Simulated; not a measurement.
**LiMoN2 (R3m): frozen displacement of one atom in Python**

Wanted for LiMoN2 (R3m): a frozen displacement of one atom.

Computed with an electronic-structure code, driven from Python. Level of theory: DFT PBEsol, plane waves, PAW.

### 1 Starting point

Symmetry: R3m, No. 160, trigonal system. The conventional cell has a = 2.891 Å, b = 2.891 Å, c = 15.897 Å, α = 90.00°, β = 90.00°, γ = 120.00°. Li (site symmetry 3m) is surrounded by 6 N at 2.13 to 2.26 Å. Around Mo (site symmetry 3m) lie 6 N at 2.07 Å. N (site symmetry 3m) is surrounded by 3 Mo at 2.07 Å and 3 Li at 2.26 Å. N (site symmetry 3m) is surrounded by 3 Mo at 2.07 Å and 3 Li at 2.13 Å.

Input file limon2.xyz:

```xyz
4
Lattice="1.44569049 0.83466979 5.29899402 -1.44569049 0.83466979 5.29899402 0.0 -1.66933958 5.29899402" Properties=species:S:1:pos:R:3 pbc="T T T"
Li    0.00000000    0.00000000    6.57493884
Mo   -0.00000000    0.00000000    9.31441107
N     0.00000000    0.00000000   13.39519482
N     0.00000000    0.00000000   15.84220233
```

### 2 The code

Input file limon2.py:

```python
# -*- coding: utf-8 -*-
import warnings

import dft as az
import numpy as np

warnings.simplefilter('ignore', az.DeckWarning)

limon2 = az.Crystal.from_extxyz('limon2.xyz')

inverse = np.linalg.inv(np.array(limon2.lattice.vectors))
home = np.array(limon2.sites[0].position)
values = np.linspace(-0.02, 0.02, 5)
energies, pulls = [], []
for shift in values:
    moved = limon2.move(0, to=home + shift * inverse[1])
    model = moved.calculation()
    model = model.functional('PBEsol')
    model = model.kpoints(8)
    model = model.occupations('methfessel_paxton', width=50 * az.meV).forces()
    report = model.run(threads=1, backend='cpu').report
    energies.append(report['free_energy_ev'])
    pulls.append(report['forces_ev_ang'][0][1])

print('shift (A)   dE (eV)   force along y (eV/A)')
for shift, e, f in zip(values, energies, pulls):
    print(f'{shift:8.3f} {e - energies[2]:10.5f} {f:12.4f}')
print(f'stiffness from energies {2 * np.polyfit(values, energies, 2)[0]:.3f}, from forces {-np.polyfit(values, pulls, 1)[0]:.3f} eV/A^2')
```

### 3 The calls as engine input

The engine receives this input (first run):

```yaml
crystal:
  lattice:
    - [1.44569049, 0.83466979, 5.29899402]
    - [-1.44569049, 0.83466979, 5.29899402]
    - [0.0, -1.66933958, 5.29899402]
  atoms:
    - { symbol: Li, position: [0.40960307452759187, 0.40960307452759187, 0.42158386036626466] }
    - { symbol: Mo, position: [0.5859232296321784, 0.5859232296321784, 0.5859232296321784] }
    - { symbol: "N", position: [0.8426250196070234, 0.8426250196070234, 0.8426250196070234] }
    - { symbol: "N", position: [0.9965540799006223, 0.9965540799006223, 0.9965540799006223] }
kpoints:
  mp_grid:
    grid: [8, 8, 8]
hamiltonian:
  xc: pbesol
scf:
  occupations:
    method: methfessel_paxton
    width: 0.05
output:
  forces: true
```

### 4 Running it

The run is started by

```sh
$ python limon2.py
```

What it wrote:

```text
shift (A)   dE (eV)   force along y (eV/A)
  -0.020    0.00028       0.0278
  -0.010    0.00007       0.0138
   0.000    0.00000      -0.0000
   0.010    0.00007      -0.0136
   0.020    0.00027      -0.0271
stiffness from energies 1.372, from forces 1.372 eV/A^2
```

Wall time 67 s (1 thread of Arm Neoverse N1, shared host); peak memory 0.47 GiB.

### 5 Inputs of later runs

The engine's inputs for some of the other runs:

Run 2, against run 1:

```diff
@@ -7 +7 @@
-    - { symbol: Li, position: [0.40960307452759187, 0.40960307452759187, 0.42158386036626466] }
+    - { symbol: Li, position: [0.4115998721673707, 0.4115998721673707, 0.4175902650867071] }
```

Run 4, against run 1:

```diff
@@ -7 +7 @@
-    - { symbol: Li, position: [0.40960307452759187, 0.40960307452759187, 0.42158386036626466] }
+    - { symbol: Li, position: [0.41559346744692827, 0.41559346744692827, 0.40960307452759187] }
```

Run 5, against run 1:

```diff
@@ -7 +7 @@
-    - { symbol: Li, position: [0.40960307452759187, 0.40960307452759187, 0.42158386036626466] }
+    - { symbol: Li, position: [0.4175902650867071, 0.4175902650867071, 0.4056094792480343] }
```

### 6 The engine's runs

The 5 runs, in the order started:

```tsv
run	shift of atom 1 from run 1 (Å)	energy from run 3 (meV/atom)	SCF cycles	CPU time (s)
1	0.000	0.07	7	16
2	0.010	0.02	7	14
3	0.020	0.00	7	6.3
4	0.030	0.02	7	14
5	0.040	0.07	7	14
```

Energies are free energies F = E - TS of the smeared occupations. 

### 7 Results

| quantity | value |
| --- | --- |
| runs compared | 5 |
| range of energy | 0.07 meV/atom |
| lowest point, shift of atom 1 from run 1 (Å) | 0.020 |

In words: The curvature of the energy gives 1.372 eV/Å² and the slope of the force 1.372 eV/Å², a positive curvature. What to keep in mind:
- Spin is left out of this run.
- The mesh is modest for a metal, so energies can be off by several to tens of meV an atom and pressures by half a GPa or more; differences at equal mesh fare better.
- In a metal a curvature from energy changes of a few meV or less hangs on mesh and smearing, in size and even in sign.
- This cell is a computed structure, which may not be the phase found in nature.
- All periodic images of the atom move with it, so the curvature is one diagonal element of the zone-centre force constants and no normal mode; a positive value doesn't exclude soft modes in which several atoms move.
